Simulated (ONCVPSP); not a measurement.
# Be, ONCV: a sweep of the qcut of the d channel, part 2 of 2

Aim: generate and test one potential in full, then change the qcut of the d channel and see what happens to hardness, ghosts and transferability.

ONCVPSP 4.0.1; first potential PBE, scalar-relativistic. Step numbers count through all parts.

## Step 6: Variant: qcut of the d channel (1/bohr) = 4.9

File Be.dat:

```
# ATOM AND REFERENCE CONFIGURATION
# atsym  z   nc   nv     iexc    psfile
  Be 4.00    1    1        4      upf
#
#   n    l    f
    1    0    2.00
    2    0    2.00
#
# PSEUDOPOTENTIAL AND OPTIMIZATION
# lmax
    2
#
#   l,   rc,      ep,       ncon, nbas, qcut
    0    1.95    0.00    4    7    3.50
    1    1.60    0.23    3    6    5.90
    2    1.65    0.25    3    6    4.90
#
# LOCAL POTENTIAL
# lloc, lpopt,  rc(5),   dvloc0
    4    5    1.00    0.00
#
# VANDERBILT-KLEINMAN-BYLANDER PROJECTORs
# l, nproj, debl
    0    3    2.10
    1    3    2.40
    2    2    1.70
#
# MODEL CORE CHARGE
# icmod, fcfact, rcfact
    4    0.65    0.00
#
# LOG DERIVATIVE ANALYSIS
# epsh1, epsh2, depsh
   -2.00    5.00    0.02
#
# OUTPUT GRID
# rlmax, drl
    6.00    0.01
#
# TEST CONFIGURATIONS
# ncnf
    4
# nvcnf
#   n    l    f
    1
    2    0    1.00
#
    1
    2    0    1.50
#
    2
    2    0    1.00
    2    1    1.00
#
    2
    2    0    0.00
    2    1    1.00
#
```

Launch:

```
$ oncvpsp.x < Be.dat > Be.out
```

The output, Be.out (without the consistency checks and plot data):

```text
ONCVPSP  (Optimized Norm-Conservinng Vanderbilt PSeudopotential)
scalar-relativistic version 4.0.1

[... all-electron levels as in step 2 ...]

Begin loop to  construct optimized pseudo wave functions
and semi-local pseudopoentials for all angular momenta

   Wellstate for l =  0  n =  4
     eigenvalue =   1.8938
     asymptotic potential =   2.3938
     half-point radius =  4.0284

   Wellstate for l =  0  n =  5
     eigenvalue =   3.9938
     asymptotic potential =   4.4938
     half-point radius =  3.7264

Calculating optimized projector #   1

 for l=   0

    Fraction of norm inside rc  0.317894
    Optimizing pswf for qcut=   3.51 a_B^-1,  ecut=   6.14 Ha
    Residual kinetic energy error=  4.52D-04 Ha

    Energy error per electron        Cutoff
         Ha          eV             Ha
         0.01000     0.27211        2.39
         0.00100     0.02721        5.28
         0.00010     0.00272       14.64
         0.00001     0.00027       29.71

Calculating optimized projector #   2

 for l=   0

    Fraction of norm inside rc  0.137402
    Optimizing pswf for qcut=   3.51 a_B^-1,  ecut=   6.14 Ha
    Residual kinetic energy error=  7.95D-03 Ha

    Energy error per electron        Cutoff
         Ha          eV             Ha
         0.01000     0.27211        5.92
         0.00100     0.02721        9.74
         0.00010     0.00272       31.05
         0.00001     0.00027       39.63

Calculating optimized projector #   3

 for l=   0

    Fraction of norm inside rc  0.137118
    Optimizing pswf for qcut=   3.51 a_B^-1,  ecut=   6.14 Ha
    Residual kinetic energy error=  1.12D-01 Ha

    Energy error per electron        Cutoff
         Ha          eV             Ha
         0.01000     0.27211        9.22
         0.00100     0.02721       19.57
         0.00010     0.00272       50.10
         0.00001     0.00027       62.17

WARNING wellstate: moderately localized bound state found for n= 2 l=  1
WARNING scattering state with energy  0.05000000
WARNING will be used for the first projector

   Wellstate for l =  1  n =  2
     eigenvalue =   0.0500
     asymptotic potential =   0.5500
     half-point radius =  3.0961

   Wellstate for l =  1  n =  4
     eigenvalue =   2.4500
     asymptotic potential =   2.9500
     half-point radius =  3.4103

   Wellstate for l =  1  n =  5
     eigenvalue =   4.8500
     asymptotic potential =   5.3500
     half-point radius =  3.2052

Calculating optimized projector #   1

 for l=   1

    Fraction of norm inside rc  0.335784
    Optimizing pswf for qcut=   5.91 a_B^-1,  ecut=  17.47 Ha
    Residual kinetic energy error=  3.29D-05 Ha

    Energy error per electron        Cutoff
         Ha          eV             Ha
         0.01000     0.27211        7.28
         0.00100     0.02721       11.87
         0.00010     0.00272       15.64
         0.00001     0.00027       36.95

Calculating optimized projector #   2

 for l=   1

    Fraction of norm inside rc  0.139795
    Optimizing pswf for qcut=   5.91 a_B^-1,  ecut=  17.47 Ha
    Residual kinetic energy error=  6.90D-04 Ha

    Energy error per electron        Cutoff
         Ha          eV             Ha
         0.01000     0.27211       12.05
         0.00100     0.02721       16.75
         0.00010     0.00272       31.41
         0.00001     0.00027       58.10

Calculating optimized projector #   3

 for l=   1

    Fraction of norm inside rc  0.126739
    Optimizing pswf for qcut=   5.91 a_B^-1,  ecut=  17.47 Ha
    Residual kinetic energy error=  4.73D-03 Ha

    Energy error per electron        Cutoff
         Ha          eV             Ha
         0.01000     0.27211       15.30
         0.00100     0.02721       20.91
         0.00010     0.00272       36.56
         0.00001     0.00027       63.55

   Wellstate for l =  2  n =  3
     eigenvalue =   0.2500
     asymptotic potential =   0.7500
     half-point radius =  6.9842

   Wellstate for l =  2  n =  4
     eigenvalue =   1.9500
     asymptotic potential =   2.4500
     half-point radius =  3.4557

Calculating optimized projector #   1

 for l=   2

    Fraction of norm inside rc  0.012518
    Optimizing pswf for qcut=   4.90 a_B^-1,  ecut=  12.02 Ha
    Residual kinetic energy error=  2.94D-06 Ha

    Energy error per electron        Cutoff
         Ha          eV             Ha
         0.01000     0.27211        1.25
         0.00100     0.02721        2.75
         0.00010     0.00272        5.66
         0.00001     0.00027        9.69

Calculating optimized projector #   2

 for l=   2

    Fraction of norm inside rc  0.188701
    Optimizing pswf for qcut=   4.90 a_B^-1,  ecut=  12.02 Ha
    Residual kinetic energy error=  4.78D-04 Ha

    Energy error per electron        Cutoff
         Ha          eV             Ha
         0.01000     0.27211        5.53
         0.00100     0.02721       10.50
         0.00010     0.00272       14.56
         0.00001     0.00027       29.33

Construct Vanderbilt / Kleinmman-Bylander projectors

B matrix Hermiticity error, ll=   0
   1   2   -4.5818E-05
   1   3    4.2989E-05
   2   3    6.1330E-05

  Orthonormal projector coefficients  4.3403E+00  1.6911E+00  3.3266E-01

B matrix Hermiticity error, ll=   1
   1   2   -5.2246E-05
   1   3    2.0003E-05
   2   3    6.6768E-05

  Orthonormal projector coefficients -3.8842E+00 -1.9641E+00 -5.5308E-01

B matrix Hermiticity error, ll=   2
   1   2    7.6848E-06

  Orthonormal projector coefficients -1.5228E+00 -4.0064E-01

Model core correction analysis
  based on d2Exc/dn_idn_j

d2excae - all-electron derivatives

   -4.636364D-02

d2excps - pseudofunction derivatives with no core correction

   -4.798286D-02

rms 2nd derivative error    1.619219E-03

rmatch, rhocmatch    1.0271    0.2594

Coarse scan for minimum error
  matrix elements: rms 2nd-derivative errors (mHa)
  column index : amplitude prefactor to rhocmatch
  row index : scale prefactor to rmatch

         1.500  2.000  2.500  3.000  3.500  4.000  4.500  5.000  5.500  6.000

  1.0    1.505  1.591  1.660  1.709  1.737  1.750  1.750  1.740  1.722  1.698
  1.1    1.339  1.410  1.484  1.548  1.597  1.634  1.659  1.673  1.678  1.675
  1.2    1.136  1.175  1.238  1.304  1.365  1.417  1.461  1.496  1.522  1.540
  1.3    0.902  0.899  0.938  0.996  1.059  1.120  1.175  1.224  1.264  1.297
  1.4    0.643  0.590  0.600  0.641  0.696  0.755  0.811  0.862  0.905  0.940
  1.5    0.361  0.255  0.227  0.242  0.278  0.320  0.362  0.399  0.428  0.448
  1.6    0.057  0.108  0.183  0.208  0.208  0.200  0.191  0.187  0.191  0.204
  1.7    0.273  0.508  0.643  0.724  0.779  0.823  0.867  0.914  0.969  1.032
  1.8    0.637  0.953  1.165  1.321  1.448  1.563  1.676  1.791  1.911  2.037
  1.9    1.042  1.455  1.761  2.007  2.223  2.425  2.621  2.815  3.012  3.210

Nelder-Mead iteration
 converged in  20 steps
amplitude prefactor, scale prefactor
    1.5000    1.6180

Optimized Teter model core charge

d2excps - pseudofunction derivatives with core correction

   -4.636360D-02

rms 2nd derivative error    4.032284E-08

Pseudoatom total energy   -1.004950

Diagnostic tests using Vanderbilt-Kleinman-Bylander pseudopotentials
  1 or more projectors used as specified by nproj input data

   l    rcore       rmatch      e in        delta e   norm test  slope test

   0   1.9597466   2.0192487  -0.2061531  -0.0000006   1.0000135   0.9999134
   0   1.9597466   2.0192487   1.8938469   0.0000058   1.0000941   1.0000941
   0   1.9597466   2.0192487   3.9938469   0.0000656   1.0001609   1.0001609

   1   1.6086685   1.6575111   0.0500000  -0.0000365   1.0000288   1.0000288
   1   1.6086685   1.6575111   2.4500000  -0.0000074   1.0001126   1.0001126
   1   1.6086685   1.6575111   4.8500000  -0.0000080   1.0001941   1.0001941

   2   1.6575111   1.7078368   0.2500000  -0.0000311   1.0000266   1.0000266
   2   1.6575111   1.7078368   1.9500000  -0.0000053   1.0000709   1.0000709

 Testing for bound ghosts
   n   l    E NL Schr. Eq   E Basis Diag.   E Cutoff

   1   0       -0.206154       -0.195979     67.83

   2   1       -0.074176       -0.016202     85.22

 Testing for highly-localized positive-energy ghosts
       l    <radius>/rc     E Basis Diag.   E Cutoff

Test configuration 0

   n   l     f        eae           eps        diff
   1   0  2.0000   -3.90325919
   2   0  2.0000   -0.20615309   -0.20615367   -5.80D-07

    Total energies and differences
      AE_ref= -1.46328711D+01  AE_tst= -1.46328711D+01  dif=  0.00D+00
      PS_ref= -1.00494985D+00  PS_tst= -1.00494985D+00  dif=  8.88D-16
      PSP excitation error= -8.88D-16

Test configuration 1

   n   l     f        eae           eps        diff
   1   0  2.0000   -4.32864212
   2   0  1.0000   -0.50348368   -0.50308220    4.01D-04

    Total energies and differences
      AE_ref= -1.46328711D+01  AE_tst= -1.42818952D+01  dif=  3.51D-01
      PS_ref= -1.00494985D+00  PS_tst= -6.54067520D-01  dif=  3.51D-01
      PSP excitation error=  9.36D-05

Test configuration 2

   n   l     f        eae           eps        diff
   1   0  2.0000   -4.10095771
   2   0  1.5000   -0.34904321   -0.34899081    5.24D-05

    Total energies and differences
      AE_ref= -1.46328711D+01  AE_tst= -1.44946650D+01  dif=  1.38D-01
      PS_ref= -1.00494985D+00  PS_tst= -8.66751512D-01  dif=  1.38D-01
      PSP excitation error=  7.77D-06

Test configuration 3

   n   l     f        eae           eps        diff
   1   0  2.0000   -3.95544474
   2   0  1.0000   -0.22655532   -0.22661528   -6.00D-05
   2   1  1.0000   -0.09315356   -0.09330946   -1.56D-04

    Total energies and differences
      AE_ref= -1.46328711D+01  AE_tst= -1.45001177D+01  dif=  1.33D-01
      PS_ref= -1.00494985D+00  PS_tst= -8.72230312D-01  dif=  1.33D-01
      PSP excitation error=  3.39D-05

Test configuration 4

   n   l     f        eae           eps        diff
   1   0  2.0000   -4.34770286
   2   1  1.0000   -0.36215739   -0.36238310   -2.26D-04

    Total energies and differences
      AE_ref= -1.46328711D+01  AE_tst= -1.41382289D+01  dif=  4.95D-01
      PS_ref= -1.00494985D+00  PS_tst= -5.10240434D-01  dif=  4.95D-01
      PSP excitation error= -6.71D-05
```

It took 2.8 s on 1 thread, shared host.

The projector energies used in the p channel were 0.050, 2.450, 4.850 Ha; the program set a typed value aside.

The tests as a table, with energies relative to 2s2.

```tsv
valence configuration	charge	ΔE all-electron (eV)	error AE − PS (meV)
2s1	+1	9.551	+2.5
2s1.5	+0.5	3.761	+0.2
2s1 2p1	0	3.612	+0.9
2s0 2p1	+1	13.460	-1.8
```

Against the first potential, the loose cutoff stays at 5.3 Ha, the largest test error stays at +2.5 meV and there is no bound ghost.

## Step 7: Results

The summary covers parts 1 to 2.

Cutoffs, loose and tight: the cutoffs (Ha) at which the residual kinetic energy of the hardest occupied pseudo-wave falls to 1 and 0.1 mHa per electron; empty and scattering waves don't count. The number of plane waves in a given cell goes as the cutoff to the power 3/2; it is given for the loose cutoff, relative to the first potential. Test errors are all-electron less pseudo. The phase difference is the largest within 0.5 Ha of zero, over the channels with partial waves.

| qcut of the d channel (1/bohr) | outcome | cutoff, loose | cutoff, tight | plane waves, relative | bound ghosts | largest test error (meV) | phase difference near zero (rad) | swept channel's first wave, loose cutoff |
| --- | --- | --- | --- | --- | --- | --- | --- | --- |
| 3.7 (first) | generated | 5.3 Ha | 15 Ha | 1.00 | none | +2.5 | 0.000 | 2.7 Ha |
| 4.9 | generated | 5.3 Ha | 15 Ha | 1.00 | none | +2.5 | 0.000 | 2.8 Ha |

In words: The loose cutoff is 5.3 Ha at 3.7 and 5.3 Ha at 4.9. The cutoff of the swept channel's first wave is 2.7 Ha at 3.7 and 2.8 Ha at 4.9. The largest test error is 2.5 meV at 3.7 and 2.5 meV at 4.9. The d channel is empty in the reference atom, so the loose and tight cutoffs don't see it.

The first potential by itself. By total energies transferability is very good: the largest error is 2.5 meV on 9.6 eV, for 2s1. The potential is soft on the atom at that tolerance: the looser tolerance needs 5.3 Ha. The tighter tolerance needs 15 Ha, and converged work needs a cutoff nearer that. That counts occupied waves only; other projectors can need more. It is free of bound ghosts as far as tested.
